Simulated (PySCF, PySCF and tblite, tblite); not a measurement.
**C₈H₈: conformers and averaged spectra**

Which conformers does C₈H₈ (`C=Cc1ccccc1`) populate, and what do their averaged NMR parameters look like?

Programs: PySCF 2.14.0 with density-fitted response routines of our own, and tblite 0.8.0. All values are computed, except where a source is named. Atoms count from 0 throughout.

### Step 1. The molecule as given

16 atoms, charge 0, multiplicity 1; geometry from: MMFF94s geometry.

Bonds of the start (Å): C0–C1 1.35, C0–H8 1.08, C0–H9 1.08, C1–C2 1.45, C1–H10 1.09, C2–C3 1.42, C2–C7 1.39, C3–C4 1.40, C3–H11 1.08, C4–C5 1.39, C4–H12 1.09, C5–C6 1.39, C5–H13 1.08, C6–C7 1.41, C6–H14 1.08, C7–H15 1.09.

### Step 2. GFN2-xTB relaxation, conformer 1

What the job is given:

```
{"job": {"xc": "GFN2-xTB", "basis": "xTB", "kind": "relax"}, "charge": 0, "multiplicity": 1}
C      2.825900    -0.262100     0.310000
C      1.754600     0.512800     0.594000
C      0.388000     0.216800     0.194800
C     -0.486500     1.299100    -0.079600
C     -1.815500     1.061100    -0.431300
C     -2.301300    -0.241000    -0.539600
C     -1.451300    -1.311000    -0.267000
C     -0.116700    -1.080200     0.108100
H      3.815300     0.022900     0.645200
H      2.730600    -1.170600    -0.269100
H      1.906600     1.423500     1.167400
H     -0.132800     2.313500     0.001500
H     -2.476600     1.904300    -0.637000
H     -3.325500    -0.419800    -0.824400
H     -1.830700    -2.323200    -0.327700
H      0.508200    -1.937100     0.343200
```

Launch:

```sh
OMP_NUM_THREADS=1 python ens_run.py task.json out
```

The driver reads the study from task.json and runs its stages one after another.

The program printed:

```text
step      E/eV     max force
  0    -575.67165    1.584
  1    -575.70566    1.270
  2    -575.72426    0.247
  3    -575.73038    0.221
  4    -575.73497    0.199
  5    -575.73578    0.083
  6    -575.73653    0.107
  7    -575.73763    0.170
  8    -575.73862    0.129
  9    -575.73912    0.075
 10    -575.73939    0.059
 11    -575.73971    0.093
 12    -575.74015    0.109
 13    -575.74059    0.069
 14    -575.74093    0.041
 15    -575.74125    0.069
 16    -575.74167    0.117
 17    -575.74218    0.122
 18    -575.74264    0.071
 19    -575.74297    0.044
 20    -575.74325    0.062
 21    -575.74359    0.088
 22    -575.74397    0.071
 23    -575.74429    0.044
 24    -575.74457    0.050
 25    -575.74490    0.087
 26    -575.74535    0.104
 27    -575.74584    0.074
 28    -575.74629    0.054
 29    -575.74667    0.053
 30    -575.74700    0.078
 31    -575.74726    0.062
 32    -575.74745    0.031
 33    -575.74745    0.031
 34    -575.74753    0.030
 35    -575.74780    0.039
 36    -575.74788    0.027
 37    -575.74804    0.052
 38    -575.74821    0.059
 39    -575.74833    0.033
 40    -575.74843    0.026
 41    -575.74854    0.041
 42    -575.74867    0.051
 43    -575.74881    0.043
 44    -575.74894    0.032
 45    -575.74905    0.024
 46    -575.74918    0.039
 47    -575.74935    0.042
 48    -575.74953    0.038
 49    -575.74969    0.032
 50    -575.74984    0.036
 51    -575.75001    0.045
 52    -575.75017    0.037
 53    -575.75029    0.021
 54    -575.75037    0.022
 55    -575.75045    0.026
 56    -575.75054    0.030
 57    -575.75063    0.025
 58    -575.75073    0.023
 59    -575.75084    0.030
 60    -575.75098    0.035
 61    -575.75114    0.036
 62    -575.75131    0.037
 63    -575.75148    0.035
 64    -575.75169    0.044
 65    -575.75198    0.048
 66    -575.75228    0.040
 67    -575.75246    0.037
 68    -575.75256    0.031
 69    -575.75264    0.025
 70    -575.75276    0.029
 71    -575.75291    0.030
 72    -575.75307    0.039
 73    -575.75322    0.041
 74    -575.75336    0.035
 75    -575.75351    0.040
 76    -575.75364    0.034
 77    -575.75375    0.032
 78    -575.75385    0.034
 79    -575.75393    0.023
 80    -575.75403    0.029
 81    -575.75410    0.032
 82    -575.75416    0.030
 83    -575.75423    0.023
 84    -575.75429    0.019
 85    -575.75434    0.017
 86    -575.75437    0.021
 87    -575.75440    0.018
 88    -575.75443    0.016
 89    -575.75450    0.021
 90    -575.75455    0.030
 91    -575.75464    0.028
 92    -575.75471    0.019
 93    -575.75476    0.014
 94    -575.75479    0.021
 95    -575.75483    0.026
 96    -575.75486    0.015
 97    -575.75489    0.017
 98    -575.75492    0.018
 99    -575.75495    0.021
100    -575.75498    0.011
101    -575.75499    0.009
102    -575.75500    0.008
103    -575.75500    0.007
104    -575.75501    0.007
105    -575.75501    0.005
106    -575.75501    0.004
107    -575.75502    0.005
108    -575.75502    0.007
109    -575.75503    0.005
110    -575.75503    0.006
111    -575.75503    0.006
112    -575.75504    0.007
113    -575.75504    0.005
114    -575.75504    0.004
```

Gain 0.083 eV; displacement 0.27 Å root mean square.

### Step 3. DFT optimisation, start 1: PBE0-D3(BJ)/def2-SVP

What the job is given:

```
{"job": {"kind": "geom", "xc": "PBE0", "basis": "def2-SVP", "d3": "d3bj", "grid": 1, "maxiter": 40}, "charge": 0, "multiplicity": 1}
C      2.783878    -0.321932     0.509506
C      1.781528     0.543398     0.415056
C      0.388863     0.239446     0.107243
C     -0.369321     1.185837    -0.584687
C     -1.691668     0.944975    -0.904247
C     -2.288269    -0.249078    -0.535636
C     -1.550819    -1.196877     0.155422
C     -0.228369    -0.957241     0.474028
H      3.783210     0.003807     0.742755
H      2.658646    -1.380644     0.359716
H      1.984739     1.596307     0.572185
H      0.089854     2.120533    -0.875857
H     -2.260349     1.690288    -1.441544
H     -3.321683    -0.440427    -0.784632
H     -2.012200    -2.129120     0.448379
H      0.328527    -1.706390     1.015341
```

The program printed:

```text
step      E/eV     max force
  0     -8410.02728   0.6756
  1     -8410.09031   0.1542
  2     -8410.09361   0.4417
  3     -8410.09298   0.2403
  4     -8410.09983   0.0699
  5     -8410.10141   0.1756
  6     -8410.10295   0.1820
  7     -8410.10595   0.1190
  8     -8410.10738   0.1484
  9     -8410.10798   0.1280
 10     -8410.10793   0.2254
 11     -8410.10891   0.0823
 12     -8410.10896   0.0794
 13     -8410.10910   0.0132
```

It took 2.5 min on 1 thread of Arm Neoverse V1, shared host; peak memory 0.59 GiB.

The energy fell by 0.082 eV, and the atoms moved 0.27 Å (root mean square).

### Step 4. Shieldings, conformer 1: PBE0/pcSseg-1

What the job is given:

```
{"job": {"xc": "PBE0", "basis": "pcSseg-1", "kind": "nmr", "pop": true}, "charge": 0, "multiplicity": 1}
C      2.762978    -0.314252     0.725015
C      1.832441     0.520242     0.246288
C      0.413442     0.229194     0.005330
C     -0.400358     1.225739    -0.554468
C     -1.751415     0.998494    -0.804985
C     -2.319425    -0.235638    -0.497436
C     -1.523876    -1.237883     0.062362
C     -0.175888    -1.009083     0.310598
H      3.794342     0.017769     0.862389
H      2.541561    -1.350871     0.994765
H      2.136943     1.542795    -0.006520
H      0.041012     2.196356    -0.797429
H     -2.363669     1.790675    -1.242714
H     -3.379026    -0.418539    -0.691019
H     -1.961845    -2.208216     0.308901
H      0.429352    -1.803900     0.751951
```

The program printed:

```text
coarse grid: 13648 points
cycle   1  E = -309.1431543486  dE =  1.191e+00  |g| = 3.571e-01  |ddm| = 3.924e+00
cycle   2  E = -309.1487779374  dE = -5.624e-03  |g| = 3.467e-01  |ddm| = 9.510e-01
cycle   3  E = -309.1809351200  dE = -3.216e-02  |g| = 2.351e-02  |ddm| = 3.809e-01
cycle   4  E = -309.1809157568  dE =  1.936e-05  |g| = 2.380e-02  |ddm| = 4.992e-02
cycle   5  E = -309.1810634082  dE = -1.477e-04  |g| = 6.157e-03  |ddm| = 2.812e-02
cycle   6  E = -309.1810729203  dE = -9.512e-06  |g| = 1.636e-03  |ddm| = 7.152e-03
final grid: 132640 points
cycle   7  E = -309.2301746768  dE = -3.307e-05  |g| = 8.023e-03  |ddm| = 5.042e-02
cycle   8  E = -309.2301702780  dE =  4.399e-06  |g| = 9.030e-03  |ddm| = 2.051e-02
cycle   9  E = -309.2301919441  dE = -2.167e-05  |g| = 1.786e-03  |ddm| = 1.139e-02
cycle  10  E = -309.2301927783  dE = -8.342e-07  |g| = 2.874e-04  |ddm| = 1.788e-03
cycle  11  E = -309.2301927973  dE = -1.900e-08  |g| = 9.026e-05  |ddm| = 3.238e-04
cycle  12  E = -309.2301927993  dE = -2.040e-09  |g| = 2.742e-05  |ddm| = 1.134e-04
cycle  13  E = -309.2301927995  dE = -1.862e-10  |g| = 1.019e-05  |ddm| = 3.406e-05
converged SCF energy = -309.2301927995

GIAO shielding tensors (ppm)
atom      isotropic    diamagn.    paramagn.     s11        s22        s33       span
  0 C       65.533     255.598    -190.065    -46.460     74.088    168.970    215.429
  1 C       39.460     250.750    -211.290    -74.958     54.447    138.890    213.848
  2 C       43.364     258.138    -214.775    -53.512      8.574    175.029    228.541
  3 C       48.663     251.712    -203.049    -51.163     38.035    159.119    210.282
  4 C       50.194     253.725    -203.531    -61.394     38.170    173.805    235.199
  5 C       50.596     254.007    -203.411    -59.117     36.674    174.231    233.348
  6 C       50.644     253.614    -202.970    -60.934     38.075    174.793    235.727
  7 C       56.785     252.141    -195.355    -50.025     40.223    180.159    230.185
  8 H       25.721      27.301      -1.581     23.795     24.265     29.102      5.306
  9 H       25.052      32.216      -7.164     22.643     23.356     29.156      6.514
 10 H       24.637      30.967      -6.330     22.004     23.198     28.708      6.704
 11 H       24.122      32.449      -8.326     20.793     23.726     27.847      7.055
 12 H       23.855      29.660      -5.805     20.656     24.244     26.664      6.007
 13 H       23.946      29.362      -5.416     20.864     24.391     26.583      5.719
 14 H       23.822      30.134      -6.312     20.437     24.236     26.791      6.354
 15 H       23.337      33.577     -10.240     18.982     23.063     27.965      8.983
```

Wall time 23 s (1 thread of Arm Neoverse V1, shared host); peak memory 0.95 GiB.

Key values: HOMO -6.62 eV, LUMO -1.12 eV; dipole 0.16 D.

### Step 5. Single-point energy, conformer 1: PBE0/def2-TZVP

The job, as its differences from that of step 4:

```diff
@@ -1,2 +1,2 @@
-{"job": {"xc": "PBE0", "basis": "pcSseg-1", "kind": "nmr", "pop": true}, "charge": 0, "multiplicity": 1}
+{"job": {"xc": "PBE0", "basis": "def2-TZVP", "kind": "sp"}, "charge": 0, "multiplicity": 1}
 C      2.762978    -0.314252     0.725015
```

The program printed:

```text
coarse grid: 13648 points
cycle   1  E = -309.3505181849  dE =  1.177e+00  |g| = 3.982e-01  |ddm| = 3.266e+00
cycle   2  E = -309.3508299976  dE = -3.118e-04  |g| = 4.053e-01  |ddm| = 6.864e-01
cycle   3  E = -309.3946328419  dE = -4.380e-02  |g| = 3.330e-02  |ddm| = 3.886e-01
cycle   4  E = -309.3947348066  dE = -1.020e-04  |g| = 2.541e-02  |ddm| = 4.075e-02
cycle   5  E = -309.3948980018  dE = -1.632e-04  |g| = 6.632e-03  |ddm| = 2.248e-02
cycle   6  E = -309.3949091000  dE = -1.110e-05  |g| = 2.308e-03  |ddm| = 6.555e-03
cycle   7  E = -309.3949104775  dE = -1.378e-06  |g| = 4.226e-04  |ddm| = 1.884e-03
final grid: 132640 points
cycle   8  E = -309.3753327150  dE = -6.768e-05  |g| = 7.606e-03  |ddm| = 1.402e-01
cycle   9  E = -309.3753320136  dE =  7.014e-07  |g| = 7.670e-03  |ddm| = 1.432e-02
cycle  10  E = -309.3753475003  dE = -1.549e-05  |g| = 6.761e-04  |ddm| = 6.450e-03
cycle  11  E = -309.3753475743  dE = -7.400e-08  |g| = 3.617e-04  |ddm| = 7.402e-04
cycle  12  E = -309.3753476075  dE = -3.320e-08  |g| = 1.136e-04  |ddm| = 3.561e-04
cycle  13  E = -309.3753476107  dE = -3.179e-09  |g| = 3.718e-05  |ddm| = 1.038e-04
cycle  14  E = -309.3753476111  dE = -3.384e-10  |g| = 5.256e-06  |ddm| = 3.199e-05
converged SCF energy = -309.3753476111
```

It took 23 s on 1 thread of Arm Neoverse V1, shared host; peak memory 1 GiB.

This run: HOMO -6.57 eV, LUMO -1.13 eV; dipole 0.20 D.

### Step 6. Boltzmann average: properties at PBE0/pcSseg-1

What the job is given:

```
{"job": {"study": "conf", "smiles": "C=Cc1ccccc1", "search": {"seed": 9227, "n_embed": 90, "ff_keep": 14, "window": 4.0, "nmax": 5, "temps": [220, 260, 298.15, 340, 380], "t_ref": 298.15, "order": 0.002, "geom": true}, "level": {"nmr": {"xc": "PBE0", "basis": "pcSseg-1"}, "sp": {"xc": "PBE0", "basis": "def2-TZVP"}}, "kind": "conf"}, "charge": 0, "multiplicity": 1}
C      2.762978    -0.314252     0.725015
C      1.832441     0.520242     0.246288
C      0.413442     0.229194     0.005330
C     -0.400358     1.225739    -0.554468
C     -1.751415     0.998494    -0.804985
C     -2.319425    -0.235638    -0.497436
C     -1.523876    -1.237883     0.062362
C     -0.175888    -1.009083     0.310598
H      3.794342     0.017769     0.862389
H      2.541561    -1.350871     0.994765
H      2.136943     1.542795    -0.006520
H      0.041012     2.196356    -0.797429
H     -2.363669     1.790675    -1.242714
H     -3.379026    -0.418539    -0.691019
H     -1.961845    -2.208216     0.308901
H      0.429352    -1.803900     0.751951
```

The program printed:

```text
conformer  sym    E(xTB)   E(DFT)   G(298.15 K)  weight  dipole/D
    1     Cs      0.000    0.000    0.000   1.0000    0.197

mean shielding (ppm) by class
class atoms           220 K      260 K   298.15 K      340 K      380 K
  0 C  0             65.533     65.533     65.533     65.533     65.533
  1 C  1              39.46      39.46      39.46      39.46      39.46
  2 C  2             43.364     43.364     43.364     43.364     43.364
  3 C  3,7           52.724     52.724     52.724     52.724     52.724
  4 C  4,6           50.419     50.419     50.419     50.419     50.419
  5 C  5             50.596     50.596     50.596     50.596     50.596
  6 H  8             25.721     25.721     25.721     25.721     25.721
  7 H  9             25.052     25.052     25.052     25.052     25.052
  8 H  10            24.637     24.637     24.637     24.637     24.637
  9 H  11,15         23.729     23.729     23.729     23.729     23.729
 10 H  12,14         23.838     23.838     23.838     23.838     23.838
 11 H  13            23.946     23.946     23.946     23.946     23.946
```

The search (ETKDG and KDG, MMFF94s, GFN2-xTB) embedded 90 structures, kept 1 distinct ones after the force field and 1 after xTB; 1 was carried on (window 4.0 kcal/mol at the search's own energies). Energies: PBE0/def2-TZVP with D3(BJ).

The conformers at 298 K:

```tsv
no.	group	mirror pair	ΔE xTB	ΔE DFT	ΔG	weight (%)	μ (D)	C0–C1–C2–C3 (°)	A, B, C (GHz)
1	Cs	no	0.00	0.00	0.00	100.0	0.20	-178	5.18, 1.54, 1.19
```

Energies in kcal/mol. ΔG holds xTB vibrations and rotation, symmetry numbers and mirror pairs.

Shifts against references run at the same level ($^{1}$H TMS 31.27, $^{13}$C TMS 184.4 ppm of shielding), by class of atoms, at 298 K:

```tsv
atoms	environment	average
C1	alkene CH	144.9
C2	substituted aromatic carbon	141.0
C4, C6	aromatic CH	134.0
C5	aromatic CH	133.8
C3, C7	aromatic CH	131.7
C0	terminal =CH2 carbon	118.9
H11, H15	hydrogen on an aromatic CH	7.54
H12, H14	hydrogen on an aromatic CH	7.43
H13	hydrogen on an aromatic CH	7.32
H10	hydrogen on an alkene CH	6.63
H9	hydrogen on a terminal =CH2 carbon	6.21
H8	hydrogen on a terminal =CH2 carbon	5.55
```

Effective distances for nuclear Overhauser effects, ⟨r⁻⁶⟩^(−1/6) over all pairs of two classes (Å): H8···H9 1.86; H8···H10 2.41; H9···H11 2.44; H12···H13 2.49; H10···H11 2.60; H11···H12 2.77; H9···H10 3.09.

[end of part 1 of 3]
